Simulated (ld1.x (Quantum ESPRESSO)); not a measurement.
# Ba: generating and testing a TM potential

Aim: build the potential from the settings below, then test how well it stands in for the atom: other configurations, scattering, ghost states and the plane-wave cutoff that it needs.

Method: ld1.x (Quantum ESPRESSO) 7.5, PBE, scalar-relativistic.

**1. The design**

Typed settings, in words:

- element: barium (Ba, Z = 56)
- type: norm-conserving Troullier–Martins (Kleinman–Bylander form)
- frozen core: [Xe]
- valence charge: 2
- reference configuration: 5d0 6s2 6p0
- partial waves: 6s (bound): rc 3.50 bohr; 6p (bound, empty): rc 4.15 bohr; 5d (bound, empty): rc 3.25 bohr
- local potential: all-electron potential smoothed inside 2.80 bohr (lloc = -1)
- core correction: not asked for

**2. The generation run**

Ba.in

```
 &input
   title='Ba', zed=56., rel=1, dft='PBE', iswitch=3,
   config='[Xe] 5d0 6s2 6p0',
   nld=3, rlderiv=4.50, eminld=-2.0, emaxld=5.0, deld=0.02
 /
 &inputp
   pseudotype=2, tm=.true., lloc=-1, rcloc=2.80,
   nlcc=.false.,
   file_pseudopw='Ba.UPF', file_wfcaegen='ae.wfc', file_wfcncgen='nc.wfc', file_beta='beta', file_chi='chi'
 /
3
6S  1  0   2.00   0.00  3.50  3.50  0.0
6P  2  1   0.00   0.00  4.15  4.15  0.0
5D  3  2   0.00   0.00  3.25  3.25  0.0
 &test
   configts(1)='5d0 6s2 6p0'
 /
```

On the command line:

```bash
ld1.x < Ba.in > Ba.out
```

Output in Ba.out (without the banner and most projector matrices):

```text
     Program LD1 v.7.5
     --------------------------- All-electron run ----------------------------

     Ba
     scalar relativistic calculation

     atomic number is 56.00
     dft =PBE   lsd =0 sic =0 latt =0  beta=0.20 tr2=1.0E-14
     Exchange-correlation= PBE
                           (   1   4   3   4   0   0   0)
     mesh =1251 r(mesh) =  99.44933 a.u. xmin = -7.00 dx = 0.01250
     1 Ry =  13.60569312 eV, c = 137.03599908

     n l     nl                  e(Ry)          e(Ha)          e(eV)
     1 0     1S 1( 2.00)     -2738.5853     -1369.2927    -37260.3516
     2 0     2S 1( 2.00)      -432.8599      -216.4299     -5889.3583
     2 1     2P 1( 6.00)      -388.1370      -194.0685     -5280.8732
     3 0     3S 1( 2.00)       -91.3707       -45.6853     -1243.1616
     3 1     3P 1( 6.00)       -77.0351       -38.5175     -1048.1154
     4 0     4S 1( 2.00)       -17.9264        -8.9632      -243.9009
     4 1     4P 1( 6.00)       -13.3031        -6.6515      -180.9974
     3 2     3D 1(10.00)       -56.2210       -28.1105      -764.9254
     5 0     5S 1( 2.00)        -2.4750        -1.2375       -33.6742
     5 1     5P 1( 6.00)        -1.3771        -0.6885       -18.7362
     4 2     4D 1(10.00)        -6.5915        -3.2957       -89.6816
     5 2     5D 1( 0.00)        -0.1483        -0.0742        -2.0184
     6 0     6S 1( 2.00)        -0.2374        -0.1187        -3.2298
     6 1     6P 1( 0.00)        -0.0914        -0.0457        -1.2431

     final scf error:  4.6E-15 reached in  24 iterations

     Etot =  -16271.136493 Ry,   -8135.568246 Ha, -221380.089882 eV

     Ekin =   17177.543448 Ry,    8588.771724 Ha,  233712.384758 eV
     Encl =  -39371.507813 Ry,  -19685.753907 Ha, -535676.653095 eV
     Eh   =    6317.763271 Ry,    3158.881635 Ha,   85957.548284 eV
     Exc  =    -394.935398 Ry,    -197.467699 Ha,   -5373.369828 eV

     normalization and overlap integrals

     s(1S/1S) =  1.000000  <r> =   0.0256  <r2> =    0.0009  r(max) =   0.0164
     s(2S/2S) =  1.000000  <r> =   0.1097  <r2> =    0.0142  r(max) =   0.0930
     s(2P/2P) =  1.000000  <r> =   0.0962  <r2> =    0.0113  r(max) =   0.0742
     s(3S/3S) =  1.000000  <r> =   0.2919  <r2> =    0.0974  r(max) =   0.2657
     s(3P/3P) =  1.000000  <r> =   0.2899  <r2> =    0.0975  r(max) =   0.2591
     s(4S/4S) =  1.000000  <r> =   0.6739  <r2> =    0.5124  r(max) =   0.6217
     s(4P/4P) =  1.000000  <r> =   0.7155  <r2> =    0.5822  r(max) =   0.6535
     s(3D/3D) =  1.000000  <r> =   0.2666  <r2> =    0.0839  r(max) =   0.2148
     s(5S/5S) =  1.000000  <r> =   1.6386  <r2> =    3.0189  r(max) =   1.4728
     s(5P/5P) =  1.000000  <r> =   1.9202  <r2> =    4.1873  r(max) =   1.6689
     s(4D/4D) =  1.000000  <r> =   0.8004  <r2> =    0.7442  r(max) =   0.6957
     s(5D/5D) =  1.000000  <r> =   3.5600  <r2> =   15.5520  r(max) =   2.4897
     s(6S/6S) =  1.000000  <r> =   4.7902  <r2> =   25.9466  r(max) =   4.1564
     s(6P/6P) =  1.000000  <r> =   6.4470  <r2> =   47.4223  r(max) =   5.4040

     ------------------------ End of All-electron run ------------------------

     --------------------- Generating NC pseudopotential ---------------------

      Generating local potential from pseudized AE potential:
      Matching radius rcloc =   2.8000

      Local pseudo, rcloc= 2.786 Estimated cut-off energy=     3.22 Ry

      Wfc   6S  rcut= 3.489  Using Troullier-Martins method

      Wfc   6P  rcut= 4.156  Using Troullier-Martins method

      Wfc   5D  rcut= 3.237  Using Troullier-Martins method

     ------------------- End of pseudopotential generation -------------------

     [... the all-electron block is printed once more ...]


     Computing logarithmic derivative in   4.50829
     Computing logarithmic derivative in   4.50829
     Computing the partial wave expansion
     R is outside the sphere for l=    0 j= 0.00
     R is outside the sphere for l=    1 j= 0.00
     R is outside the sphere for l=    2 j= 0.00

     ---------------------- Testing the pseudopotential ----------------------

     Ba
     scalar relativistic calculation

     atomic number is 56.00   valence charge is  2.00
     dft =PBE   lsd =0 sic =0 latt =0  beta=0.20 tr2=1.0E-14
     mesh =1251 r(mesh) =  99.44933 xmin = -7.00 dx = 0.01250

     n l     nl             e AE (Ry)        e PS (Ry)    De AE-PS (Ry)
     3 2     5D   1( 0.00)       -0.14835       -0.14835       -0.00000
     1 0     6S   1( 2.00)       -0.23738       -0.23738        0.00000
     2 1     6P   1( 0.00)       -0.09137       -0.09137       -0.00000

     eps = 7.9E-16  iter =  4

     Etot =  -16271.136493 Ry,   -8135.568246 Ha, -221380.089882 eV
     Etotps =    -1.096649 Ry,      -0.548324 Ha,     -14.920670 eV

     Ekin =       0.241532 Ry,       0.120766 Ha,       3.286217 eV
     Encl =      -2.043328 Ry,      -1.021664 Ha,     -27.800895 eV
     Ehrt =       0.751106 Ry,       0.375553 Ha,      10.219322 eV
     Ecxc =      -0.444389 Ry,      -0.222195 Ha,      -6.046227 eV
     Epseu=       0.398430 Ry,       0.199215 Ha,       5.420914 eV

     ---------------------- End of pseudopotential test ----------------------
```

It took 1.6 s on 1 thread of Neoverse-V1, shared host. (Generation and the later configuration tests together.)

Partial waves on a coarse radial grid (AE all-electron, PS pseudo):

| r (bohr) | 5d AE | 5d PS |
| --- | --- | --- |
| 0.208 | 0.1315 | 0.0021 |
| 0.415 | -0.1339 | 0.0157 |
| 0.622 | -0.2324 | 0.0493 |
| 0.830 | -0.1334 | 0.1061 |
| 1.038 | 0.0331 | 0.1824 |
| 1.245 | 0.1942 | 0.2690 |
| 1.453 | 0.3263 | 0.3554 |
| 1.660 | 0.4232 | 0.4306 |
| 1.868 | 0.4889 | 0.4886 |
| 2.075 | 0.5281 | 0.5268 |
| 2.282 | 0.5477 | 0.5469 |
| 2.490 | 0.5529 | 0.5526 |
| 2.698 | 0.5479 | 0.5479 |
| 2.905 | 0.5364 | 0.5364 |
| 3.113 | 0.5204 | 0.5204 |
| 3.320 | 0.5021 | 0.5021 |
| 3.528 | 0.4823 | 0.4823 |
| 3.735 | 0.4620 | 0.4620 |
| 3.943 | 0.4414 | 0.4414 |
| 4.150 | 0.4208 | 0.4208 |
| 4.358 | 0.4001 | 0.4001 |
| 4.565 | 0.3796 | 0.3796 |
| 4.773 | 0.3592 | 0.3592 |
| 4.980 | 0.3393 | 0.3393 |
| 5.188 | 0.3196 | 0.3196 |
| 5.395 | 0.3005 | 0.3005 |

**3. Transferability test**

Ba.test.in

```
 &input
   title='Ba', zed=56., rel=1, dft='PBE', iswitch=2,
   config='[Xe] 5d0 6s2 6p0'
 /
 &test
   file_pseudo='Ba.UPF', nconf=8,
   configts(1)='5d0 6s2 6p0',
   configts(2)='5d0 6s1 6p0',
   configts(3)='5d0 6s1.5 6p0',
   configts(4)='5d0 6s1 6p1',
   configts(5)='5d0 6s0 6p1',
   configts(6)='5d1 6s0 6p0',
   configts(7)='5d0 6s0 6p2',
   configts(8)='5d0.5 6s1.5 6p0'
 /
```

On the command line:

```bash
ld1.x < Ba.test.in > Ba.test.out
```

Ba.test.out, the pseudopotential blocks, each with the warnings that came before it:

```text
     ---------------------- Testing the pseudopotential ----------------------

     Ba
     scalar relativistic calculation

     atomic number is 56.00   valence charge is  2.00
     dft =PBE   lsd =0 sic =0 latt =0  beta=0.20 tr2=1.0E-14
     mesh =1251 r(mesh) =  99.44933 xmin = -7.00 dx = 0.01250

     n l     nl             e AE (Ry)        e PS (Ry)    De AE-PS (Ry)
     3 2     5D   1( 0.00)       -0.14835       -0.14835       -0.00000
     1 0     6S   1( 2.00)       -0.23738       -0.23738       -0.00000
     2 1     6P   1( 0.00)       -0.09137       -0.09137       -0.00000

     eps = 2.0E-15  iter =  3

     Etot =  -16271.136493 Ry,   -8135.568246 Ha, -221380.089881 eV
     Etotps =    -1.096649 Ry,      -0.548324 Ha,     -14.920667 eV

     Ekin =       0.241533 Ry,       0.120766 Ha,       3.286220 eV
     Encl =      -2.043328 Ry,      -1.021664 Ha,     -27.800894 eV
     Ehrt =       0.751106 Ry,       0.375553 Ha,      10.219321 eV
     Ecxc =      -0.444389 Ry,      -0.222195 Ha,      -6.046226 eV
     Epseu=       0.398430 Ry,       0.199215 Ha,       5.420913 eV

     ---------------------- End of pseudopotential test ----------------------

     Warning: n=2, l=1 expected 0 nodes, found 1
     ---------------------- Testing the pseudopotential ----------------------

     Ba
     [...]
     n l     nl             e AE (Ry)        e PS (Ry)    De AE-PS (Ry)
     3 2     5D   1( 0.00)       -0.51980       -0.51013       -0.00967  !
     1 0     6S   1( 1.00)       -0.55743       -0.55458       -0.00285
     2 1     6P   1( 0.00)       -0.36654       -0.40378        0.03725  !

     eps = 4.4E-15  iter = 30

     Etot =  -16270.742401 Ry,   -8135.371201 Ha, -221374.727994 eV
     Etotps =    -0.702955 Ry,      -0.351478 Ha,      -9.564193 eV
     dEtot_ae =       0.394091 Ry
     dEtot_ps =       0.393694 Ry,   Delta E=       0.000398 Ry

     [...]
     ---------------------- End of pseudopotential test ----------------------

     ---------------------- Testing the pseudopotential ----------------------

     Ba
     [...]
     n l     nl             e AE (Ry)        e PS (Ry)    De AE-PS (Ry)
     3 2     5D   1( 0.00)       -0.32586       -0.32384       -0.00202
     1 0     6S   1( 1.50)       -0.39253       -0.39252       -0.00001
     2 1     6P   1( 0.00)       -0.22389       -0.22455        0.00066

     eps = 6.5E-15  iter = 27

     Etot =  -16270.979487 Ry,   -8135.489744 Ha, -221377.953717 eV
     Etotps =    -0.939589 Ry,      -0.469794 Ha,     -12.783758 eV
     dEtot_ae =       0.157005 Ry
     dEtot_ps =       0.157060 Ry,   Delta E=      -0.000055 Ry

     [...]
     ---------------------- End of pseudopotential test ----------------------

     ---------------------- Testing the pseudopotential ----------------------

     Ba
     [...]
     n l     nl             e AE (Ry)        e PS (Ry)    De AE-PS (Ry)
     3 2     5D   1( 0.00)       -0.20816       -0.20153       -0.00663  !
     1 0     6S   1( 1.00)       -0.27994       -0.27798       -0.00196
     2 1     6P   1( 1.00)       -0.12773       -0.12777        0.00004

     eps = 2.0E-15  iter = 16

     Etot =  -16270.987348 Ry,   -8135.493674 Ha, -221378.060664 eV
     Etotps =    -0.948356 Ry,      -0.474178 Ha,     -12.903039 eV
     dEtot_ae =       0.149145 Ry
     dEtot_ps =       0.148293 Ry,   Delta E=       0.000852 Ry

     [...]
     ---------------------- End of pseudopotential test ----------------------

     BEWARE! Errors in PS-KS equations
     Warning: n=1, l=0 expected 0 nodes, found 1
     ---------------------- Testing the pseudopotential ----------------------

     Ba
     [...]
     n l     nl             e AE (Ry)        e PS (Ry)    De AE-PS (Ry)
     3 2     5D   1( 0.00)       -0.57754       -0.70659        0.12905  !
     1 0     6S   1( 0.00)       -0.60009       -0.71010        0.11001  !
     2 1     6P   1( 1.00)       -0.40920       -0.40920        0.00000

     eps = 8.6E-31  iter =  3

     Etot =  -16270.551345 Ry,   -8135.275673 Ha, -221372.128542 eV
     Etotps =    -0.409197 Ry,      -0.204598 Ha,      -5.567404 eV
     dEtot_ae =       0.585148 Ry
     dEtot_ps =       0.687452 Ry,   Delta E=      -0.102305 Ry

     [...]
     ---------------------- End of pseudopotential test ----------------------

     ---------------------- Testing the pseudopotential ----------------------

     Ba
     [...]
     n l     nl             e AE (Ry)        e PS (Ry)    De AE-PS (Ry)
     3 2     5D   1( 1.00)       -0.43498       -0.45997        0.02499  !
     1 0     6S   1( 0.00)       -0.49762       -0.47011       -0.02750  !
     2 1     6P   1( 0.00)       -0.32008       -0.39748        0.07740  !

     eps = 5.6E-15  iter = 10

     Etot =  -16270.692287 Ry,   -8135.346143 Ha, -221374.046153 eV
     Etotps =    -0.683792 Ry,      -0.341896 Ha,      -9.303459 eV
     dEtot_ae =       0.444206 Ry
     dEtot_ps =       0.412857 Ry,   Delta E=       0.031349 Ry

     [...]
     ---------------------- End of pseudopotential test ----------------------

     ---------------------- Testing the pseudopotential ----------------------

     Ba
     [...]
     n l     nl             e AE (Ry)        e PS (Ry)    De AE-PS (Ry)
     3 2     5D   1( 0.00)       -0.26249       -0.23105       -0.03144  !
     1 0     6S   1( 0.00)       -0.31598       -0.30693       -0.00905  !
     2 1     6P   1( 2.00)       -0.15757       -0.15629       -0.00128

     eps = 5.2E-15  iter = 14

     Etot =  -16270.832147 Ry,   -8135.416073 Ha, -221375.949044 eV
     Etotps =    -0.797297 Ry,      -0.398648 Ha,     -10.847772 eV
     dEtot_ae =       0.304346 Ry
     dEtot_ps =       0.299352 Ry,   Delta E=       0.004994 Ry

     [...]
     ---------------------- End of pseudopotential test ----------------------

     ---------------------- Testing the pseudopotential ----------------------

     Ba
     [...]
     n l     nl             e AE (Ry)        e PS (Ry)    De AE-PS (Ry)
     3 2     5D   1( 0.50)       -0.12135       -0.14048        0.01913  !
     1 0     6S   1( 1.50)       -0.21974       -0.21797       -0.00177
     2 1     6P   1( 0.00)       -0.08168       -0.07990       -0.00177

     eps = 9.6E-15  iter = 34

     Etot =  -16271.089625 Ry,   -8135.544812 Ha, -221379.452209 eV
     Etotps =    -1.057283 Ry,      -0.528642 Ha,     -14.385072 eV
     dEtot_ae =       0.046868 Ry
     dEtot_ps =       0.039365 Ry,   Delta E=       0.007503 Ry

     [...]
     ---------------------- End of pseudopotential test ----------------------
```

1 test gave no usable energy difference (5d0 6s0 6p1).

The tests as a table, with energies relative to 5d0 6s2 6p0. A star marks tests that logged a warning.

```csv
valence configuration,charge,ΔE all-electron (eV),error AE − PS (meV)
5d0 6s1 6p0 *,+1,5.362,+5.4
5d0 6s1.5 6p0,+0.5,2.136,-0.7
5d0 6s1 6p1,0,2.029,+12
5d1 6s0 6p0,+1,6.044,+427
5d0 6s0 6p2,0,4.141,+68
5d0.5 6s1.5 6p0,0,0.638,+102
```

**4. Does it scatter like the atom?**

Taken from the files of the generation run. The phase is arctan(r·u′/u) with u = r·R, unwrapped, with energies in Ry. A pole is an energy at which the radial function vanishes at the test radius. The pseudo phase is shifted by a multiple of π to meet the all-electron one at the reference energy. Levels narrower than the energy grid can be missing from the poles. The last column is the largest difference on the grid between −1 and +1 Ry.

| channel | radius (bohr) | reference (Ry) | poles AE | poles PS | window around the reference with phases within 0.05 rad (Ry) | largest difference near zero (rad) |
| --- | --- | --- | --- | --- | --- | --- |
| s | 4.51 | -0.24 | 0.48, 3.57 | 0.43, 2.11 | below 0.8 | 0.063 |
| p | 4.51 | -0.09 | -1.36, 1.06, 4.32 | -0.41, 1.02, 3.41 | -0.3 to 1.5 | 3.115 |
| d | 4.51 | -0.15 | 0.06, 2.19 | 0.06, 2.18 | below 3.4 | 0.015 |

Phases (rad) along the scan:

| E (Ry) | p AE | p PS | s AE | s PS |
| --- | --- | --- | --- | --- |
| -2.00 | 1.395 | 1.400 | 1.394 | 1.413 |
| -1.52 | 1.330 | 1.370 | 1.356 | 1.356 |
| -1.04 | -1.797 | 1.317 | 1.282 | 1.280 |
| -0.56 | -1.918 | 1.181 | 1.013 | 1.010 |
| -0.08 | -2.472 | -2.472 | -1.081 | -1.084 |
| 0.40 | -4.376 | -4.363 | -1.544 | -1.558 |
| 0.88 | -4.666 | -4.669 | -1.681 | -1.744 |
| 1.36 | -4.777 | -4.806 | -1.864 | -3.537 |
| 1.84 | -4.897 | -5.107 | -3.155 | -4.632 |
| 2.32 | -5.331 | -7.479 | -4.457 | -4.758 |
| 2.80 | -7.428 | -7.761 | -4.618 | -4.886 |
| 3.28 | -7.717 | -7.839 | -4.684 | -5.574 |
| 3.76 | -7.800 | -7.892 | -4.729 | -7.571 |
| 4.24 | -7.847 | -7.952 | -4.773 | -7.750 |
| 4.72 | -7.885 | -8.078 | -4.834 | -7.813 |

**5. Plane-wave convergence, by spherical Bessel functions**

A separate test, outside the generator: the pseudo-atom's Hamiltonian at the reference potential is diagonalised in spherical Bessel functions j_l(qr) that vanish at 20 bohr, with q² up to the cutoff.

All-electron valence levels (Ry): 6s -0.2374, 6p -0.0914, 5d -0.1484. The lowest levels of each channel (Ry) by cutoff; the last column sums, over occupied levels, occupation times the distance from the level at 400 Ry. A positive value at high cutoff is not a bound level.

| cutoff (Ry) | s #1 | s #2 | p #1 | p #2 | d #1 | f #1 | Σ f·Δε (mRy) |
| --- | --- | --- | --- | --- | --- | --- | --- |
| 6 | -1.7440 | -0.2368 | -0.2217 | -0.0912 | -0.1241 | 0.0821 | 1.2 |
| 8 | -1.9614 | -0.2371 | -0.3317 | -0.0912 | -0.1436 | 0.0821 | 0.5 |
| 10 | -2.0004 | -0.2372 | -0.3758 | -0.0912 | -0.1473 | 0.0821 | 0.4 |
| 12 | -2.0127 | -0.2373 | -0.3939 | -0.0913 | -0.1482 | 0.0821 | 0.2 |
| 400 | -2.0204 | -0.2374 | -0.4083 | -0.0913 | -0.1484 | 0.0821 | 0.0 |

The sum stays within 10 mRy from 6 Ry or less and within 1 mRy from 8 Ry. The sum leaves out empty levels, which can need more. Ghost test: ghost states, bound below the all-electron valence or empty levels of the same l: s at -27.5 eV, p at -5.6 eV.

**6. Outcome**

| quantity | value |
| --- | --- |
| cutoffs for 10 and 1 mRy, occupied levels | 6 Ry or less and 8 Ry |
| bound ghosts | s at -27.49 eV, p at -5.55 eV |
| largest test error (AE − PS) | +427 meV, for 5d1 6s0 6p0 (1 test unsolved) |
| largest phase difference near zero energy, channels read | 3.115 rad |

**Reading.** A bound ghost (s, p) makes it unfit for use: electrons can fall into a state that the atom doesn't have. By total energies transferability is poor: the largest error is 427 meV on 6.0 eV, for 5d1 6s0 6p0. Of the tests 1 gave no usable energy difference, which is a warning in itself. By its cutoff, 6 Ry or less for the looser tolerance, it is soft on the atom at that tolerance. That counts occupied waves only; other projectors can need more. Near zero energy the largest phase difference among the channels read is 3.12 rad, in the p channel. A step near π is an extra or missing state, not a misfit of shape. The pseudo curves have a pole with no partner nearby in the atom's: p at -0.41 Ry.
